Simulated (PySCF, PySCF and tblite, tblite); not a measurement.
**nido-B5H9 (Et for H, site b on B) (C₂H₁₃B₅): a path driven as a shift of bonds, and NMR exchange**

Aim: the barrier and rate of a shift of bonds in nido-B5H9 (Et for H, site b on B) (C₂H₁₃B₅), and what it does to NMR lines.

Programs: PySCF 2.14.0 with density-fitted response routines of our own, and tblite 0.8.0. All values are computed, except where a source is named. Atoms count from 0 throughout.

## Step 1: The molecule as given

20 atoms, charge 0, multiplicity 1; geometry from: force field or distance geometry start.

Bonds of the start (Å): B0–B1 1.81, B0–B2 1.70, B0–B3 1.82, B0–H16 1.35, B0–H19 1.34, B0–H5 1.19, B1–B2 1.71, B1–B4 1.83, B1–H16 1.32, B1–H17 1.34, B1–H6 1.18, B2–B3 1.72, B2–B4 1.69, B2–C7 1.61, B3–B4 1.84, B3–H14 1.16, B3–H18 1.34, B3–H19 1.33, B4–H15 1.17, B4–H17 1.33, B4–H18 1.34, C7–C8 1.53, C7–H10 1.10, C7–H9 1.09 and more.

## Step 2: GFN2-xTB relaxation, start minimum

What the job is given:

```
{"job": {"xc": "GFN2-xTB", "basis": "xTB", "kind": "relax"}, "charge": 0, "multiplicity": 1}
B     -0.697600     1.171900    -0.568900
B      0.802800     1.342400     0.434900
B      0.217500    -0.178200    -0.072700
B      0.190700     0.128200    -1.764800
B      1.711500     0.270300    -0.735800
H     -1.840600     1.436900    -0.398100
H      1.034400     1.718800     1.527200
C     -0.205500    -1.480000     0.781900
C     -1.502500    -1.310800     1.575800
H      0.574400    -1.756400     1.488400
H     -0.340300    -2.355000     0.123800
H     -1.752200    -2.206500     2.148600
H     -1.419300    -0.473100     2.277500
H     -2.334100    -1.098800     0.901700
H     -0.134900    -0.572600    -2.636400
H      2.735300    -0.296400    -0.701000
H      0.055500     2.231300    -0.188800
H      1.887700     1.526000    -0.327900
H      1.424800     0.609000    -1.996900
H     -0.412700     1.303600    -1.871300
```

On the command line:

```bash
$ OMP_NUM_THREADS=1 python ens_run.py task.json out
```

The driver reads the study from task.json and runs its stages one after another.

What it wrote:

```text
step      E/eV     max force
  0    -462.26931    0.413
  1    -462.27757    0.128
  2    -462.27889    0.093
  3    -462.27942    0.057
  4    -462.27981    0.035
  5    -462.27995    0.029
  6    -462.28008    0.032
  7    -462.28018    0.026
  8    -462.28026    0.017
  9    -462.28030    0.013
 10    -462.28032    0.014
 11    -462.28035    0.013
 12    -462.28037    0.010
 13    -462.28038    0.008
 14    -462.28039    0.007
 15    -462.28039    0.006
 16    -462.28040    0.005
 17    -462.28040    0.005
 18    -462.28041    0.003
 19    -462.28041    0.004
 20    -462.28041    0.004
 21    -462.28041    0.002
 22    -462.23687    0.831
 23    -462.26640    0.386
 24    -462.27674    0.265
 25    -462.27942    0.159
 26    -462.28068    0.073
 27    -462.28111    0.055
 28    -462.28150    0.053
 29    -462.28172    0.047
 30    -462.28186    0.034
 31    -462.28192    0.020
 32    -462.28196    0.016
 33    -462.28198    0.019
 34    -462.28201    0.013
 35    -462.28203    0.013
 36    -462.28205    0.009
 37    -462.28206    0.011
 38    -462.28207    0.009
 39    -462.28208    0.006
 40    -462.28209    0.005
 41    -462.28209    0.005
 42    -462.28209    0.007
 43    -462.28210    0.008
 44    -462.28211    0.006
 45    -462.28211    0.004
 46    -462.28211    0.004
 47    -462.28212    0.006
 48    -462.28212    0.007
 49    -462.28212    0.005
 50    -462.28213    0.005
 51    -462.28213    0.004
 52    -462.28213    0.006
 53    -462.28214    0.006
 54    -462.28214    0.004
 55    -462.28214    0.005
 56    -462.28215    0.005
 57    -462.28215    0.006
 58    -462.28216    0.007
 59    -462.28216    0.005
 60    -462.28216    0.005
 61    -462.28217    0.004
 62    -462.28217    0.005
 63    -462.28217    0.005
 64    -462.28217    0.005
 65    -462.28218    0.005
 66    -462.28218    0.005
 67    -462.28218    0.004
 68    -462.28218    0.004
 69    -462.28218    0.004
 70    -462.28219    0.004
 71    -462.28219    0.004
 72    -462.28219    0.004
 73    -462.28219    0.005
 74    -462.28219    0.006
 75    -462.28220    0.007
 76    -462.28220    0.006
 77    -462.28221    0.004
 78    -462.28221    0.004
 79    -462.28221    0.005
 80    -462.28222    0.006
 81    -462.28222    0.006
 82    -462.28223    0.005
 83    -462.28223    0.008
 84    -462.28224    0.010
 85    -462.28225    0.010
 86    -462.28226    0.007
 87    -462.28227    0.007
 88    -462.28228    0.010
 89    -462.28230    0.016
 90    -462.28231    0.016
 91    -462.28233    0.011
 92    -462.28234    0.006
 93    -462.28235    0.007
 94    -462.28236    0.010
 95    -462.28237    0.008
 96    -462.28238    0.008
 97    -462.28239    0.008
 98    -462.28241    0.016
 99    -462.28245    0.023
100    -462.28250    0.023
101    -462.28254    0.016
102    -462.28255    0.025
103    -462.28260    0.017
104    -462.28262    0.014
105    -462.28268    0.010
106    -462.28271    0.012
107    -462.28274    0.015
108    -462.28277    0.016
109    -462.28282    0.014
110    -462.28285    0.020
111    -462.28288    0.013
112    -462.28291    0.008
113    -462.28293    0.006
114    -462.28294    0.006
115    -462.28296    0.007
116    -462.28297    0.008
117    -462.28298    0.007
118    -462.28299    0.009
119    -462.28300    0.008
120    -462.28301    0.007
121    -462.28302    0.006
122    -462.28302    0.005
123    -462.28303    0.007
124    -462.28304    0.005
125    -462.28304    0.005
126    -462.28305    0.005
127    -462.28305    0.005
128    -462.28306    0.004
129    -462.28306    0.004
130    -462.28306    0.004
131    -462.28306    0.004
132    -462.28307    0.004
133    -462.28307    0.004
134    -462.28307    0.005
135    -462.28308    0.006
136    -462.28308    0.005
137    -462.28309    0.004
138    -462.28309    0.003
139    -462.28310    0.004
140    -462.28310    0.006
141    -462.28310    0.004
142    -462.28310    0.002
```

Relaxing gained 0.014 eV and moved the atoms by 0.31 Å on average (rms).

## Step 3: Relaxed scan, to the middle

What the job is given:

```
{"job": {"xc": "GFN2-xTB", "basis": "xTB", "coordinate": [["d", [16, 0], 1], ["d", [16, 2], -1]], "kind": "drive"}, "charge": 0, "multiplicity": 1}
B     -0.732595     1.151739    -0.705386
B      0.661669     1.315509     0.473543
B      0.150365    -0.191724    -0.138085
B      0.317676     0.134376    -1.804560
B      1.709788     0.297454    -0.626964
H     -1.881810     1.378503    -0.652841
H      0.759174     1.688262     1.581027
C     -0.344943    -1.527391     0.631516
C     -1.333641    -1.245449     1.766417
H      0.503918    -2.070239     1.056205
H     -0.824952    -2.221688    -0.063547
H     -1.647585    -2.165746     2.258782
H     -0.879145    -0.597707     2.512526
H     -2.219343    -0.745327     1.381394
H      0.104758    -0.560296    -2.725018
H      2.738208    -0.250845    -0.497743
H     -0.051387     2.204107    -0.232469
H      1.812049     1.553320    -0.176835
H      1.550492     0.649167    -1.910124
H     -0.308767     1.303931    -1.971309
```

What it wrote:

```text
point  coordinate     E/eV
  0     -0.924     -462.26411
  1     -0.751     -462.52771
  2     -0.614     -462.53718
  3     -0.473     -462.50949
  4     -0.330     -462.45000
  5     -0.181     -462.37216
  6     -0.014     -462.35309
```

## Step 4: Relaxed scan, from the middle, back

What the job is given:

```
{"job": {"xc": "GFN2-xTB", "basis": "xTB", "coordinate": [["d", [16, 0], 1], ["d", [16, 2], -1]], "kind": "drive"}, "charge": 0, "multiplicity": 1}
B     -1.026054     0.967852    -1.059318
B      0.670527     1.409202     0.568225
B     -0.009014     0.012691    -0.162289
B      0.226635    -0.129760    -1.752768
B      1.774877     0.191297    -1.044598
H     -2.137794     0.967841    -0.681421
H      0.804141     1.287225     1.736010
C     -0.254517    -1.306564     0.731457
C     -1.420847    -1.172114     1.712830
H      0.647892    -1.526262     1.306190
H     -0.433895    -2.188573     0.109530
H     -1.509882    -2.064324     2.331346
H     -1.272953    -0.312812     2.362002
H     -2.356418    -1.036657     1.175204
H      0.092396    -0.576556    -2.819472
H      2.566516    -0.653074    -0.816843
H      0.623973     2.535683     0.231810
H      1.795546     0.972767    -0.006494
H      2.101531     0.957885    -1.893387
H     -0.815569     1.792469    -1.879439
```

What it wrote:

```text
point  coordinate     E/eV
  0     -0.156     -462.38767
  1     -0.284     -462.40977
  2     -0.414     -462.42690
  3     -0.551     -462.53780
  4     -0.669     -462.54860
  5     -0.787     -462.52889
  6     -0.903     -462.47506
  7     -1.019     -462.38424
```

The highest point is number 7, 0.1 kcal/mol above the first.

## Step 5: Relaxed scan, from the middle, on

job is that of step 4.

What it wrote:

```text
point  coordinate     E/eV
  0      0.104     -462.31758
  1      0.236     -462.26941
  2      0.368     -462.21293
  3      0.500     -462.14765
  4      0.631     -462.07317
  5      0.763     -461.98974
  6      0.896     -461.89768
  7      1.063     -462.17774
```

The highest point is number 6, 9.7 kcal/mol above the first.

## Step 6: Nudged elastic band, leg 1

What the job is given:

```
{"job": {"xc": "GFN2-xTB", "basis": "xTB", "kind": "neb"}, "charge": 0, "multiplicity": 1}
B     -0.858086     1.113162    -0.698612
B      0.583765     1.497116     0.426922
B      0.013010    -0.170658    -0.213761
B     -0.026525     0.106668    -1.813038
B      1.664979     0.186605    -0.997707
H     -1.908214     1.611221    -0.566318
H      0.677282     1.403082     1.599719
C     -0.148773    -1.396648     0.797057
C     -1.426637    -1.312094     1.639735
H      0.699847    -1.465829     1.481827
H     -0.166473    -2.342948     0.247878
H     -1.510519    -2.163793     2.313327
H     -1.428199    -0.402551     2.235518
H     -2.305505    -1.295819     0.998531
H     -0.206019    -0.445545    -2.828443
H      2.397303    -0.679752    -0.671135
H      0.551400     2.633023     0.073818
H      1.739621     1.122842    -0.080292
H      2.071125     0.776540    -1.947720
H     -0.370643     1.376297    -1.904944
```

What it wrote:

```text
image   E - E0 / eV
  0       0.0000
  1       0.1365
  2       0.2249
  3       0.4889
  4       0.3488
  5       0.2980
  6       0.2949
```

The run did not converge, so its numbers are no properties of the molecule.

## Step 7: Saddle search, leg 1

What the job is given:

```
{"job": {"xc": "GFN2-xTB", "basis": "xTB", "kind": "saddle"}, "charge": 0, "multiplicity": 1}
B     -1.247812     0.761667    -1.341422
B      0.836373     1.396313     0.810817
B      0.001985     0.280401    -0.104784
B      0.207292    -0.113856    -1.678216
B      1.778192     0.219356    -1.075333
H     -2.293522     0.494551    -0.886979
H      1.060063     1.066919     1.925754
C     -0.258794    -1.140260     0.662996
C     -1.420870    -1.077704     1.656959
H      0.645651    -1.404496     1.213717
H     -0.447158    -1.972661    -0.021811
H     -1.511594    -2.015032     2.205576
H     -1.268152    -0.272549     2.371616
H     -2.361972    -0.898947     1.141174
H      0.078830    -0.712975    -2.671739
H      2.511572    -0.696807    -0.927185
H      0.966520     2.549258     0.654749
H      1.850152     0.862008     0.048493
H      2.145821     1.051757    -1.840154
H     -1.272578     1.623058    -2.144230
```

What it wrote:

```text
step      E/eV     max force
  0    -461.89768   0.7023
  1    -461.90883   0.4287
  2    -461.89109   0.3171
  3    -461.86908   0.2063
  4    -461.87800   0.4982
  5    -461.87786   0.1915
  6    -461.88622   0.1679
  7    -461.89974   0.1683
  8    -461.91727   0.1604
  9    -461.94425   0.2423
 10    -461.97127   0.3115
 11    -462.00070   0.2086
 12    -462.03852   0.1821
 13    -462.06179   0.1194
 14    -462.07191   0.2446
 15    -462.07185   0.1145
 16    -462.08151   0.0590
 17    -462.08910   0.0710
 18    -462.09309   0.0720
 19    -462.09573   0.0901
 20    -462.09839   0.1676
 21    -462.09814   0.0437
 22    -462.09992   0.0731
 23    -462.10209   0.0441
 24    -462.10494   0.0489
 25    -462.10735   0.0809
 26    -462.10953   0.0657
 27    -462.11195   0.0989
 28    -462.11443   0.0570
 29    -462.11506   0.1135
 30    -462.11544   0.0207
 31    -462.11614   0.0236
 32    -462.11650   0.0305
 33    -462.11667   0.0172
 34    -462.11672   0.0108
 35    -462.11674   0.0081
 36    -462.11674   0.0000
lowest wavenumbers (cm-1): -205.0 45.9 121.8 155.6 207.4 262.8
```

Point group C1; 1 imaginary mode, 205i cm⁻¹, carried by B0, B1, H16, H6. It was not shown to link both ends.

## Step 8: Saddle search, leg 1

What the job is given:

```
{"job": {"xc": "GFN2-xTB", "basis": "xTB", "kind": "saddle"}, "charge": 0, "multiplicity": 1}
B     -0.997132     0.858356    -1.394478
B      0.844166     1.237673     0.698864
B      0.334207    -0.165229    -0.031296
B      0.382938    -0.081356    -1.706290
B      1.824582     0.426513    -0.804039
H     -1.976040     0.519619    -0.838097
H      1.359503     1.366538     1.751440
C     -0.427568    -1.408596     0.616401
C     -1.411393    -1.047053     1.732582
H      0.343548    -2.060017     1.038797
H     -0.961100    -2.007601    -0.125241
H     -1.799653    -1.943398     2.213387
H     -0.928995    -0.425335     2.482042
H     -2.254375    -0.489123     1.329939
H      0.401295    -0.899992    -2.553090
H      2.809473    -0.212872    -0.725355
H      0.079479     2.109329     0.409265
H      1.937027     1.540317    -0.232732
H      1.496280     0.755282    -1.984359
H     -1.056242     1.926947    -1.877739
```

What it wrote:

```text
step      E/eV     max force
  0    -462.06306   0.1899
  1    -462.09034   0.1350
  2    -462.10389   0.1226
  3    -462.11100   0.1070
  4    -462.11341   0.1718
  5    -462.11538   0.1317
  6    -462.11643   0.0212
  7    -462.11661   0.0291
  8    -462.11671   0.0136
  9    -462.11673   0.0067
 10    -462.11674   0.0024
lowest wavenumbers (cm-1): -205.1 45.9 122.0 155.8 207.8 262.9
```

Point group C1; 1 imaginary mode, 205i cm⁻¹, carried by B0, B1, H16, H6. It was not shown to link both ends.

## Step 9: DFT refinement, start: B3LYP-D3(BJ)/def2-SVP

What the job is given:

```
{"job": {"xc": "B3LYP", "basis": "def2-SVP", "kind": "refine"}, "charge": 0, "multiplicity": 1}
B     -0.858086     1.113162    -0.698612
B      0.583765     1.497116     0.426922
B      0.013010    -0.170658    -0.213761
B     -0.026525     0.106668    -1.813038
B      1.664979     0.186605    -0.997707
H     -1.908214     1.611221    -0.566318
H      0.677282     1.403082     1.599719
C     -0.148773    -1.396648     0.797057
C     -1.426637    -1.312094     1.639735
H      0.699847    -1.465829     1.481827
H     -0.166473    -2.342948     0.247878
H     -1.510519    -2.163793     2.313327
H     -1.428199    -0.402551     2.235518
H     -2.305505    -1.295819     0.998531
H     -0.206019    -0.445545    -2.828443
H      2.397303    -0.679752    -0.671135
H      0.551400     2.633023     0.073818
H      1.739621     1.122842    -0.080292
H      2.071125     0.776540    -1.947720
H     -0.370643     1.376297    -1.904944
```

What it wrote:

```text
step      E/eV     max force
  0     -5663.58453   1.2296
  1     -5663.83574   0.7200
  2     -5664.02987   0.3735
  3     -5664.16581   0.5318
  4     -5664.26772   0.6653
  5     -5664.38673   0.6355
  6     -5664.48670   0.6495
  7     -5664.56106   0.5271
  8     -5664.59809   0.7528
  9     -5664.67048   0.5086
 10     -5664.72242   0.5277
 11     -5664.74242   0.5688
 12     -5664.77318   0.3632
 13     -5664.77686   0.3432
 14     -5664.79132   0.3521
 15     -5664.78034   0.5243
 16     -5664.79894   0.1871
 17     -5664.79588   0.2236
 18     -5664.80140   0.1528
 19     -5664.80314   0.0956
 20     -5664.80375   0.0673
 21     -5664.80406   0.0206
 22     -5664.80418   0.0186
 23     -5664.80426   0.0130
```

Run time: 7.5 min. Hardware: 1 thread of Arm Neoverse V1, shared host; peak memory 0.77 GiB.

Relaxing gained 1.220 eV and moved the atoms by 0.36 Å on average (rms).

(Part 1 of 3 ends here.)
